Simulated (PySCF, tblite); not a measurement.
**C₄H₁₃GeNSi₂: geometry, infrared bands and NMR shifts**

Wanted: the infrared bands and NMR shifts of C₄H₁₃GeNSi₂ (`C#C[Si@@](N)([SiH3])[CH2][GeH2][CH3]`), by calculation.

The runs use tblite 0.8.0 and PySCF 2.14.0, with density-fitted response routines of our own; the level of theory stands in each step. All values are computed, except where a source is named. Atoms count from 0, in the outputs and in this text.

### 1 The starting structure

21 atoms, charge 0, multiplicity 1; geometry from: force field or distance geometry start.

Bonds of the start (Å): C0–C1 1.21, C1–Si2 1.81, Si2–N3 1.78, Si2–Si4 2.24, Si2–C5 1.86, C5–Ge6 1.95, Ge6–C7 1.95, C0–H8 1.06, N3–H9 1.04, N3–H10 1.05, Si4–H11 1.47, Si4–H12 1.47, Si4–H13 1.48, C5–H14 1.11, C5–H15 1.10, Ge6–H16 1.55, Ge6–H17 1.55, C7–H18 1.10, C7–H19 1.11, C7–H20 1.10.

### 2 Geometry optimisation with GFN2-xTB

Job settings and geometry (Å):

```
{"job": {"kind": "relax", "xc": "GFN2-xTB", "basis": "xTB"}, "charge": 0, "multiplicity": 1}
C      0.946900     2.659800     0.715200
C      0.218300     1.766700     0.346300
Si    -0.844400     0.402000    -0.185200
N     -1.764100    -0.234000     1.201800
Si    -2.289600     1.196700    -1.696100
C      0.159200    -0.953000    -0.979000
Ge     1.203700    -1.906500     0.361500
C      2.528500    -0.734800     1.189300
H      1.572000     3.449500     1.033600
H     -2.380900     0.528600     1.560800
H     -2.397500    -0.989200     0.839800
H     -3.098100     2.264900    -1.095100
H     -3.173900     0.111400    -2.142900
H     -1.534200     1.731800    -2.852300
H      0.845000    -0.503000    -1.728400
H     -0.520800    -1.667600    -1.465800
H      0.261000    -2.472900     1.460000
H      1.938800    -3.089200    -0.327000
H      3.081800    -0.198200     0.399000
H      2.016500    -0.006300     1.849400
H      3.222900    -1.339800     1.794700
```

The run is started by

```bash
OMP_NUM_THREADS=1 python probes_run.py task.json out
```

One launch serves the whole session: the jobs run in the order shown.

What it wrote:

```text
step      E/eV     max force
  0    -636.31745    1.988
  1    -636.41677    3.714
  2    -636.44679    2.691
  3    -636.52113    0.488
  4    -636.54467    0.336
  5    -636.59320    0.890
  6    -636.61366    0.588
  7    -636.64350    0.321
  8    -636.66743    0.605
  9    -636.68901    0.620
 10    -636.70092    0.278
 11    -636.70869    0.217
 12    -636.71713    0.292
 13    -636.72611    0.320
 14    -636.73410    0.239
 15    -636.74040    0.154
 16    -636.74512    0.184
 17    -636.74891    0.195
 18    -636.75252    0.173
 19    -636.75624    0.192
 20    -636.75989    0.170
 21    -636.76298    0.182
 22    -636.76546    0.116
 23    -636.76765    0.134
 24    -636.76956    0.123
 25    -636.77105    0.123
 26    -636.77215    0.081
 27    -636.77306    0.071
 28    -636.77397    0.088
 29    -636.77489    0.094
 30    -636.77566    0.071
 31    -636.77622    0.055
 32    -636.77668    0.055
 33    -636.77721    0.072
 34    -636.77788    0.084
 35    -636.77856    0.056
 36    -636.77906    0.041
 37    -636.77940    0.040
 38    -636.77971    0.057
 39    -636.78008    0.053
 40    -636.78044    0.050
 41    -636.78071    0.041
 42    -636.78092    0.038
 43    -636.78114    0.038
 44    -636.78141    0.044
 45    -636.78165    0.040
 46    -636.78180    0.030
 47    -636.78191    0.028
 48    -636.78207    0.036
 49    -636.78232    0.047
 50    -636.78260    0.047
 51    -636.78280    0.026
 52    -636.78292    0.022
 53    -636.78302    0.024
 54    -636.78314    0.034
 55    -636.78329    0.034
 56    -636.78344    0.031
 57    -636.78359    0.030
 58    -636.78380    0.043
 59    -636.78408    0.048
 60    -636.78439    0.041
 61    -636.78462    0.051
 62    -636.78477    0.027
 63    -636.78490    0.034
 64    -636.78509    0.038
 65    -636.78539    0.036
 66    -636.78562    0.039
 67    -636.78576    0.027
 68    -636.78585    0.022
 69    -636.78594    0.019
 70    -636.78600    0.018
 71    -636.78606    0.025
 72    -636.78613    0.022
 73    -636.78621    0.023
 74    -636.78630    0.027
 75    -636.78638    0.019
 76    -636.78643    0.016
 77    -636.78648    0.014
 78    -636.78652    0.018
 79    -636.78658    0.020
 80    -636.78663    0.022
 81    -636.78669    0.023
 82    -636.78675    0.022
 83    -636.78684    0.035
 84    -636.78695    0.038
 85    -636.78704    0.027
 86    -636.78713    0.024
 87    -636.78723    0.024
 88    -636.78741    0.048
 89    -636.78769    0.070
 90    -636.78802    0.069
 91    -636.78825    0.040
 92    -636.78839    0.029
 93    -636.78851    0.025
 94    -636.78867    0.038
 95    -636.78886    0.041
 96    -636.78905    0.028
 97    -636.78916    0.028
 98    -636.78924    0.024
 99    -636.78932    0.024
100    -636.78942    0.024
101    -636.78951    0.019
102    -636.78960    0.034
103    -636.78968    0.023
104    -636.78979    0.032
105    -636.78993    0.034
106    -636.79005    0.068
107    -636.79023    0.042
108    -636.79052    0.041
109    -636.79093    0.045
110    -636.79115    0.036
111    -636.79127    0.028
112    -636.79135    0.028
113    -636.79145    0.032
114    -636.79163    0.044
115    -636.79187    0.053
116    -636.79208    0.037
117    -636.79221    0.023
118    -636.79227    0.017
119    -636.79232    0.016
120    -636.79240    0.020
121    -636.79248    0.025
122    -636.79258    0.026
123    -636.79268    0.029
124    -636.79276    0.029
125    -636.79284    0.022
126    -636.79290    0.022
127    -636.79297    0.026
128    -636.79309    0.039
129    -636.79328    0.044
130    -636.79351    0.035
131    -636.79373    0.030
132    -636.79391    0.031
133    -636.79412    0.047
134    -636.79439    0.054
135    -636.79468    0.041
136    -636.79492    0.036
137    -636.79507    0.033
138    -636.79519    0.028
139    -636.79533    0.030
140    -636.79551    0.025
141    -636.79559    0.021
142    -636.79566    0.020
143    -636.79573    0.024
144    -636.79582    0.025
145    -636.79594    0.032
146    -636.79603    0.029
147    -636.79611    0.015
148    -636.79615    0.013
149    -636.79619    0.010
```

Hardware: 1 thread of Arm Neoverse N1, shared host.

Relaxation path: (not every step is listed)

| step | energy from step 0 (eV) | largest force (eV/Å) |
| --- | --- | --- |
| 0 | 0.0000 | 1.9875 |
| 1 | -0.0993 | 3.7139 |
| 2 | -0.1293 | 2.6905 |
| 3 | -0.2037 | 0.4877 |
| 4 | -0.2272 | 0.3364 |
| 5 | -0.2758 | 0.8900 |
| 6 | -0.2962 | 0.5883 |
| 7 | -0.3261 | 0.3206 |
| 8 | -0.3500 | 0.6046 |
| 21 | -0.4455 | 0.1821 |
| 34 | -0.4604 | 0.0839 |
| 47 | -0.4645 | 0.0276 |
| 60 | -0.4669 | 0.0408 |
| 73 | -0.4688 | 0.0234 |
| 86 | -0.4697 | 0.0241 |
| 99 | -0.4719 | 0.0244 |
| 112 | -0.4739 | 0.0276 |
| 125 | -0.4754 | 0.0220 |
| 138 | -0.4777 | 0.0277 |
| 144 | -0.4784 | 0.0246 |
| 145 | -0.4785 | 0.0320 |
| 146 | -0.4786 | 0.0287 |
| 147 | -0.4787 | 0.0151 |
| 148 | -0.4787 | 0.0135 |
| 149 | -0.4787 | 0.0095 |

Distances of close pairs at the start and the end, largest changes first:

| bond | before (Å) | after (Å) | change (Å) |
| --- | --- | --- | --- |
| Si2–Si4 | 2.237 | 2.322 | +0.085 |
| C1–Si2 | 1.809 | 1.864 | +0.054 |
| Si2–N3 | 1.782 | 1.734 | -0.048 |
| Si2–C5 | 1.864 | 1.908 | +0.044 |
| N3–H10 | 1.050 | 1.007 | -0.043 |
| Ge6–H16 | 1.554 | 1.512 | -0.043 |
| N3–H9 | 1.044 | 1.007 | -0.037 |
| Ge6–H17 | 1.553 | 1.516 | -0.037 |

The final coordinates are the input of the step that follows.

### 3 Harmonic vibrations with GFN2-xTB

Job settings and geometry (Å):

```
{"job": {"kind": "ir", "xc": "GFN2-xTB", "basis": "xTB"}, "charge": 0, "multiplicity": 1}
C      1.068057     2.763111     0.429988
C      0.318350     1.861750     0.162517
Si    -0.845831     0.485021    -0.308765
N     -1.399634    -0.131536     1.213828
Si    -2.479386     1.263002    -1.763812
C      0.209359    -0.918354    -1.055585
Ge     1.198054    -1.972375     0.284662
C      2.263526    -0.842224     1.482923
H      1.729795     3.544379     0.676164
H     -2.032671     0.420312     1.769590
H     -1.640445    -1.107212     1.281385
H     -3.327034     2.263870    -1.106229
H     -3.390262     0.205162    -2.221940
H     -1.933837     1.894248    -2.967489
H      0.928815    -0.481703    -1.747605
H     -0.419594    -1.585167    -1.644926
H      0.248683    -2.834113     1.085667
H      2.090915    -2.970992    -0.425589
H      2.975572    -0.253506     0.910660
H      1.613170    -0.154369     2.014980
H      2.815476    -1.432361     2.208957
```

What it wrote:

```text
mode    cm-1     km/mol
  1      29.0      0.01
  2      32.3      0.21
  3      50.8      0.37
  4      77.0      2.22
  5      83.6      4.94
  6      91.1      2.89
  7     119.3      5.55
  8     131.1      8.97
  9     132.6      2.08
 10     174.3      1.53
 11     184.2     14.03
 12     199.7      1.06
 13     278.6     36.97
 14     291.6     25.62
 15     394.6     21.09
 16     427.7     19.66
 17     428.3     31.16
 18     450.1      8.43
 19     490.0    162.91
 20     548.1      4.49
 21     569.6     15.03
 22     599.6     10.83
 23     637.9    208.97
 24     645.7     11.41
 25     674.5     22.73
 26     681.3     27.69
 27     708.5    413.91
 28     740.2     51.36
 29     787.2    746.56
 30     807.2     15.27
 31     809.9    147.63
 32     815.2    106.18
 33     822.9    203.97
 34     828.2     46.63
 35     868.6    138.65
 36     875.7    222.97
 37    1009.7      2.89
 38    1110.6     68.67
 39    1331.5      5.40
 40    1449.6      0.51
 41    1460.1      0.33
 42    1462.9      0.18
 43    1513.6     55.22
 44    1875.0    422.11
 45    1939.1    556.09
 46    2199.7      0.47
 47    2200.8    377.92
 48    2220.5    326.30
 49    2241.2    322.59
 50    2962.2     52.50
 51    2975.4     25.95
 52    3017.5     30.23
 53    3021.3     25.62
 54    3030.9     25.56
 55    3344.0      3.59
 56    3468.4      4.77
 57    3505.8      1.43
```

The strongest bands and the atoms that carry them (share of the mass-weighted mode):

| cm⁻¹ | km/mol | atoms |
| --- | --- | --- |
| 708 | 413.9 | C5 21 %, H16 20 %, H14 15 %, H15 13 % |
| 787 | 746.6 | H13 26 %, H12 26 %, H11 25 % |
| 876 | 223.0 | N3 39 %, Si2 34 % |
| 1875 | 422.1 | H17 69 %, H16 30 % |
| 1939 | 556.1 | H16 69 %, H17 30 % |
| 2201 | 377.9 | H12 88 % |
| 2220 | 326.3 | H11 96 % |
| 2241 | 322.6 | H13 97 % |

### 4 Nuclear shieldings: PBE0/pcSseg-1

The job, as its differences from that of step 3:

```diff
@@ -1,2 +1,2 @@
-{"job": {"kind": "ir", "xc": "GFN2-xTB", "basis": "xTB"}, "charge": 0, "multiplicity": 1}
+{"job": {"kind": "nmr", "xc": "PBE0", "basis": "pcSseg-1"}, "charge": 0, "multiplicity": 1}
 C      1.068057     2.763111     0.429988
```

With the program's defaults for keys left out, this is: GIAO PBE0/pcSseg-1 NMR shielding, non-relativistic, gas phase.

What it wrote:

```text
coarse grid: 78216 points
cycle   1  E = -2869.7970890129  dE = -2.017e-01  |g| = 1.043e+00  |ddm| = 4.235e+00
cycle   2  E = -2869.7266858897  dE =  7.040e-02  |g| = 1.140e+00  |ddm| = 1.467e+00
cycle   3  E = -2869.9229541629  dE = -1.963e-01  |g| = 1.797e-01  |ddm| = 9.382e-01
cycle   4  E = -2869.9282314161  dE = -5.277e-03  |g| = 1.070e-01  |ddm| = 2.075e-01
cycle   5  E = -2869.9308335646  dE = -2.602e-03  |g| = 2.583e-02  |ddm| = 8.349e-02
cycle   6  E = -2869.9309886799  dE = -1.551e-04  |g| = 4.573e-03  |ddm| = 2.348e-02
cycle   7  E = -2869.9309926441  dE = -3.964e-06  |g| = 1.306e-03  |ddm| = 4.925e-03
final grid: 162552 points
cycle   8  E = -2869.9309680697  dE =  7.913e-08  |g| = 1.617e-03  |ddm| = 3.710e-03
cycle   9  E = -2869.9309676107  dE =  4.590e-07  |g| = 2.173e-03  |ddm| = 3.373e-03
cycle  10  E = -2869.9309686718  dE = -1.061e-06  |g| = 2.248e-04  |ddm| = 1.933e-03
cycle  11  E = -2869.9309686832  dE = -1.135e-08  |g| = 7.059e-05  |ddm| = 2.051e-04
cycle  12  E = -2869.9309686844  dE = -1.199e-09  |g| = 1.325e-05  |ddm| = 5.706e-05
cycle  13  E = -2869.9309686844  dE = -3.365e-11  |g| = 3.140e-06  |ddm| = 1.357e-05
converged SCF energy = -2869.9309686844

GIAO shielding tensors (ppm)
atom      isotropic    diamagn.    paramagn.     s11        s22        s33       span
  0 C       83.871     262.568    -178.697      1.711     12.403    237.499    235.788
  1 C       92.001     263.226    -171.225     -9.066     -4.749    289.818    298.884
  2 Si     377.388     880.879    -503.491    341.906    379.029    411.229     69.324
  3 N      245.163     318.798     -73.635    218.816    242.903    273.770     54.953
  4 Si     467.243     879.294    -412.052    454.741    464.141    482.846     28.105
  5 C      187.345     258.435     -71.091    181.588    186.040    194.405     12.817
  6 Ge    1475.850    2755.030   -1279.180   1372.098   1461.815   1593.637    221.539
  7 C      190.813     251.336     -60.523    186.557    189.426    196.455      9.898
  8 H       29.662      34.284      -4.622     24.261     25.120     39.606     15.345
  9 H       31.513      31.364       0.149     23.961     26.924     43.656     19.696
 10 H       31.289      33.439      -2.150     23.557     29.679     40.631     17.074
 11 H       28.369      27.831       0.538     24.945     26.277     33.884      8.939
 12 H       28.487      28.390       0.097     24.932     26.667     33.862      8.930
 13 H       28.323      28.072       0.251     24.792     26.352     33.825      9.034
 14 H       31.489      33.286      -1.797     26.571     29.173     38.723     12.153
 15 H       31.526      32.531      -1.005     25.489     29.504     39.584     14.095
 16 H       27.700      30.518      -2.818     21.107     23.479     38.514     17.407
 17 H       27.533      29.113      -1.581     20.500     22.137     39.960     19.460
 18 H       31.244      31.494      -0.250     26.639     28.640     38.453     11.814
 19 H       30.487      32.628      -2.140     24.498     29.823     37.142     12.644
 20 H       31.448      28.279       3.170     25.819     27.567     40.959     15.141
```

Wall time 2 min (1 thread of Arm Neoverse N1, shared host); peak memory 1.1 GiB.

Shifts follow as δ = σ(reference) − σ, with reference shieldings (ppm) from runs at the same level and on the same kind of geometry: 1H TMS 31.72, 13C TMS 186.9, 29Si TMS 349.2, 15N NH3 267.7, 73Ge GeMe4 1331. The references are single molecules in the gas phase, so shifts against H2O, NH3, PH3, H3PO4 or CFCl3 are not on the usual liquid scales and can be off by tens of ppm. Atoms listed in one row are averaged.

| atoms | environment | σ (ppm) | δ (ppm) |
| --- | --- | --- | --- |
| C0 | terminal alkyne carbon | 83.9 | 103.1 |
| C1 | alkyne carbon | 92.0 | 94.9 |
| C5 | sp3 CH2 bonded to Ge and Si | 187.3 | -0.4 |
| C7 | methyl carbon bonded to Ge | 190.8 | -3.9 |
| H17 | hydrogen on a germanium bonded to 2 C | 27.53 | 4.18 |
| H16 | hydrogen on a germanium bonded to 2 C | 27.70 | 4.02 |
| H11, H12, H13 | hydrogen on a silicon bonded to Si | 28.39 | 3.32 |
| H8 | hydrogen on a terminal alkyne carbon | 29.66 | 2.05 |
| H18, H19, H20 | hydrogen on a methyl carbon bonded to Ge | 31.06 | 0.66 |
| H9, H10 | hydrogen on a nitrogen bonded to Si | 31.40 | 0.32 |
| H14 | hydrogen on an sp3 CH2 bonded to Ge and Si | 31.49 | 0.23 |
| H15 | hydrogen on an sp3 CH2 bonded to Ge and Si | 31.53 | 0.19 |
| Si2 | silicon bonded to 2 C, N, Si | 377.4 | -28.2 |
| Si4 | silicon bonded to Si, 3 H | 467.2 | -118.1 |
| N3 | nitrogen bonded to Si, 2 H | 245.2 | 22.6 |
| Ge6 | germanium bonded to 2 C, 2 H | 1476 | -145 |

Charges from the same density, by scheme (e):

| atoms | Mulliken | IAO | Hirshfeld | ESP fit |
| --- | --- | --- | --- | --- |
| C0 | -0.25 | -0.20 | -0.09 | -0.38 |
| C1 | -0.16 | -0.33 | -0.15 | -0.11 |
| Si2 | 0.87 | 0.92 | 0.35 | 0.64 |
| N3 | -0.64 | -0.83 | -0.30 | -0.94 |
| Si4 | 0.23 | 0.25 | 0.20 | 0.01 |
| C5 | -0.83 | -0.79 | -0.24 | -0.67 |
| Ge6 | 0.36 | 0.65 | 0.34 | 0.62 |
| C7 | -0.54 | -0.68 | -0.21 | -0.63 |

Mayer bond orders: C0–C1 2.57, C1–Si2 0.85, Si2–N3 0.95, Si2–Si4 0.91, Si2–C5 0.88, C5–Ge6 0.93, Ge6–C7 1.02.

### 5 What came out

```
                                                              quantity                                               value
                             strongest single infrared mode (GFN2-xTB)                                787 cm⁻¹, 747 km/mol
                                          zero-point energy (GFN2-xTB)                                       91.2 kcal/mol
                                13C shifts against TMS (PBE0/pcSseg-1)                         103.1, 94.9, -0.4, -3.9 ppm
1H shifts against TMS (PBE0/pcSseg-1, means over atoms taken as alike)  4.18, 4.02, 3.32, 2.05, 0.66, 0.32, 0.23, 0.19 ppm
                               29Si shifts against TMS (PBE0/pcSseg-1)                                   -28.2, -118.1 ppm
                                15N shifts against NH3 (PBE0/pcSseg-1)                                            22.6 ppm
                             73Ge shifts against GeMe4 (PBE0/pcSseg-1)                                            -145 ppm
```

Over 149 steps the energy fell by 0.479 eV; of the close pairs, Si2–Si4 changed most, 2.237 to 2.322 Å. All 57 modes are real, so the xTB geometry is a minimum. The strongest single mode, at 787 cm⁻¹, has its largest shares on H13, H12 and H11 (the list is cut at 3 atoms). GFN2-xTB is a fitted tight-binding method: band positions and strengths are rough. Its intensities can rank the bands wrongly. At PBE0/pcSseg-1: Shielding is most anisotropic at C1 (span 299 ppm, paramagnetic term -171 ppm). Spin-orbit coupling is left out, which matters for shieldings and couplings at and beside the heavy atoms.
